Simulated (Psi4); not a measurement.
# revPBE/def2-TZVPP (core potential) run of ClCs (SMILES [Cl][Cs])

Aim: the vertical ionisation energy of ClCs at revPBE/def2-TZVPP (core potential), from 2 runs. 

The results are computed with Psi4 1.11.

## Step 1: Starting point

ClCs has 2 atoms, charge 0, and is taken as a singlet. SMILES: `[Cl][Cs]`. Geometry: the measured bond length.

Bond lengths: Cl1–Cs2 2.906 Å.

## Step 2: Energy and gradient at revPBE/def2-TZVPP (core potential)

clcs.xyz

```xyz
2
ClCs
Cl     0.000000     0.000000     0.000000
Cs     0.000000     0.000000     2.906272
```

calc.py

```python
import psi4

psi4.set_memory(1600000000)
psi4.set_num_threads(1)
psi4.core.set_output_file('psi4.out', False)

with open('clcs.xyz') as f:
    atoms = ''.join(f.readlines()[2:])
mol = psi4.geometry('0 1\n' + atoms + 'symmetry c1\nno_reorient\nno_com')

psi4.set_options({
    'basis': 'def2-TZVPP',
    'puream': True,
    'e_convergence': 1e-09,
    'd_convergence': 1e-08,
    'scf_type': 'pk',
    'dft_radial_points': 99,
    'dft_spherical_points': 590,
})

E, wfn = psi4.gradient("revpbe", molecule=mol, return_wfn=True)
psi4.oeprop(wfn, "DIPOLE", "QUADRUPOLE", "MULLIKEN_CHARGES")
print('gradient / Eh bohr^-1')
print(E.np.round(6))
print(f'energy = {wfn.energy():.10f} Eh')
for k, v in sorted(psi4.core.scalar_variables().items()):
    print(f'{k:45s} {v:18.10f}')
```

On the command line:

```console
python calc.py
```

psi4.out:

```text
gradient() will perform analytic gradient computation.

   => Loading Basis Set <=

    Name: DEF2-TZVPP
    Role: ORBITAL
    Keyword: BASIS

    !!!  WARNING: ECP capability is in beta. Please check occupations closely.  !!!

         ---------------------------------------------------------
                                   SCF
                              RKS Reference
                        1 Threads,   1525 MiB Core
         ---------------------------------------------------------

  ==> Geometry <==

    Molecular point group: c1
    Full point group: C_inf_v

    Geometry (in Angstrom), charge = 0, multiplicity = 1:

       Center              X                  Y                   Z               Mass
    ------------   -----------------  -----------------  -----------------  -----------------
         CL           0.000000000000     0.000000000000     0.000000000000    34.968852682000
         CS           0.000000000000     0.000000000000     2.906272000000   132.905451961000

  Running in c1 symmetry.

  Rotational constants: A = ************  B =      0.01502  C =      0.01502 [cm^-1]
  Rotational constants: A = ************  B =    450.19626  C =    450.19626 [MHz]
  Nuclear repulsion =   27.858408721726665

  Charge       = 0
  Multiplicity = 1
  Electrons    = 26
  Nalpha       = 13
  Nbeta        = 13

[... 72 lines left out ...]
    Weights Tolerance      =       1.00E-15
[... 50 lines left out ...]
   @RKS iter   1:  -480.27471239738065   -4.28636e-01   6.51131e-03 DIIS/ADIIS
[... 2 lines left out ...]
   @RKS iter   4:  -480.39307755631432   -1.01215e-02   1.02238e-03 DIIS/ADIIS
[... 2 lines left out ...]
   @RKS iter   7:  -480.39646611344739   -1.58070e-05   1.49046e-05 DIIS
[... 2 lines left out ...]
   @RKS iter  10:  -480.39646709990501   -3.71017e-10   2.36476e-08 DIIS
[... 27 lines left out ...]
    Final Occupation by Irrep:
[... 10 lines left out ...]
    One-Electron Energy =                -726.7359692826049695
[... 2 lines left out ...]
    Empirical Dispersion Energy =           0.0000000000000000
[... 16 lines left out ...]
 Dipole X            :          0.0000002            0.0000000            0.0000002
[... 96 lines left out ...]
    Weights Tolerance      =       1.00E-15
[... 7 lines left out ...]
	total time  =          1 seconds =       0.02 minutes

Properties will be evaluated at   0.000000,   0.000000,   0.000000 [a0]
OEProp: No title given, name of density matrix used for the following properties is 'SCF density'

 Multipole Moments:

 ------------------------------------------------------------------------------------
     Multipole            Electronic (a.u.)      Nuclear  (a.u.)        Total (a.u.)
 ------------------------------------------------------------------------------------

 L = 1.  Multiply by 2.5417464519 to convert [e a0] to [Debye]
 Dipole X            :          0.0000002            0.0000000            0.0000002
 Dipole Y            :          0.0000000            0.0000000            0.0000000
 Dipole Z            :        -45.5909263           49.4285231            3.8375969
 Magnitude           :                                                    3.8375969

 L = 2.  Multiply by 1.3450342976 to convert [e a0^2] to [Debye ang]
 Quadrupole XX       :        -24.7627982            0.0000000          -24.7627982
 Quadrupole XY       :         -0.0000000            0.0000000           -0.0000000
 Quadrupole XZ       :          0.0000005            0.0000000            0.0000005
[... 5 lines of this table left out ...]
 Traceless ZZ        :       -167.4570080          180.9762148           13.5192068

 ------------------------------------------------------------------------------------
  Mulliken Charges: (a.u.)
   Center  Symbol    Alpha    Beta     Spin     Total
       1    CL     8.84474  8.84474  0.00000 -0.68949
       2    CS     4.15526  4.15526  0.00000  0.68949

   Total alpha = 13.00000, Total beta = 13.00000, Total charge =  0.00000
```

The script printed:

```text
gradient / Eh bohr^-1
[[-0.       -0.        0.002505]
 [ 0.        0.       -0.002504]]
energy = -480.3964670999 Eh
CURRENT ENERGY                                   -480.3964670999
CURRENT REFERENCE ENERGY                         -480.3964670999
DD SOLVATION ENERGY                                 0.0000000000
DFT FUNCTIONAL TOTAL ENERGY                      -480.3964670999
DFT TOTAL ENERGY                                 -480.3964670999
DFT VV10 ENERGY                                     0.0000000000
DFT XC ENERGY                                     -31.4765356459
GRID ELECTRONS ALPHA                               13.0000003377
GRID ELECTRONS BETA                                13.0000003377
GRID ELECTRONS TOTAL                               26.0000006754
NUCLEAR REPULSION ENERGY                           27.8584087217
ONE-ELECTRON ENERGY                              -726.7359692826
PCM POLARIZATION ENERGY                             0.0000000000
PE ENERGY                                           0.0000000000
SCF ITERATION ENERGY                             -480.3964670999
SCF ITERATIONS                                     11.0000000000
SCF TOTAL ENERGY                                 -480.3964670999
TWO-ELECTRON ENERGY                               249.9576291069
XC GRID RADIAL POINTS                              99.0000000000
XC GRID SPHERICAL POINTS                          590.0000000000
XC GRID TOTAL POINTS                           111399.0000000000
```

Run time: 6 s. Hardware: 1 thread of Intel Xeon 6975P-C (Granite Rapids), shared host; peak memory 0.49 GiB.

## Step 3: The doublet cation at the same level

input.inp

```
memory 1.6 GB

molecule {
  1 2
  Cl     0.000000     0.000000     0.000000
  Cs     0.000000     0.000000     2.906272
  symmetry c1
}

set {
  basis def2-TZVPP
  reference uks
  puream true
  e_convergence 1e-09
  d_convergence 1e-08
  scf_type pk
  dft_radial_points 99
  dft_spherical_points 590
  maxiter 200
}

e_tot, wfn = gradient('revpbe', return_wfn=True)
oeprop(wfn, 'WIBERG_LOWDIN_INDICES', 'QUADRUPOLE', 'DIPOLE')
print_variables()
```

On the command line:

```console
psi4 input.inp input.out -n 1
```

input.out (excerpt; [...] marks lines left out):

```text
[...]
    !!!  WARNING: ECP capability is in beta. Please check occupations closely.  !!!
[...]
  Running in c1 symmetry.
[...]
  Nuclear repulsion =   27.858408721726676
[...]
  Multiplicity = 2
[...]
  Nalpha       = 13
[...]
   @UKS iter   2:  -480.07401227665264   -1.54241e-02   2.00879e-03 DIIS/ADIIS
[...]
   @UKS iter  10:  -480.08170292234877   -1.35174e-10   1.24184e-07 DIIS
[...]
```

It took 7.5 s on 1 thread of Intel Xeon 6975P-C (Granite Rapids), shared host; peak memory 0.49 GiB.

## Step 4: What came out

Level: revPBE/def2-TZVPP (core potential).

```
                                          quantity          value
                        singlet ClCs: total energy  -480.39647 Eh
                       singlet ClCs: dipole moment         9.75 D
                         singlet ClCs: HOMO energy       -4.71 eV
                         singlet ClCs: LUMO energy       -1.61 eV
                       singlet ClCs: HOMO–LUMO gap        3.10 eV
            singlet ClCs: largest force on an atom     0.129 eV/Å
                      doublet cation: total energy  -480.08170 Eh
doublet cation: HOMO energy (highest over α and β)      -12.91 eV
 doublet cation: LUMO energy (lowest over α and β)      -12.51 eV
                              doublet cation: ⟨S²⟩          0.753
          doublet cation: largest force on an atom     1.805 eV/Å
vertical ionisation energy (to the doublet cation)       8.565 eV
```

What this shows: The vertical ionisation energy comes to 8.57 eV (198 kcal/mol). The negative HOMO energy of the first species, 4.71 eV, lies 3.86 eV below that difference.
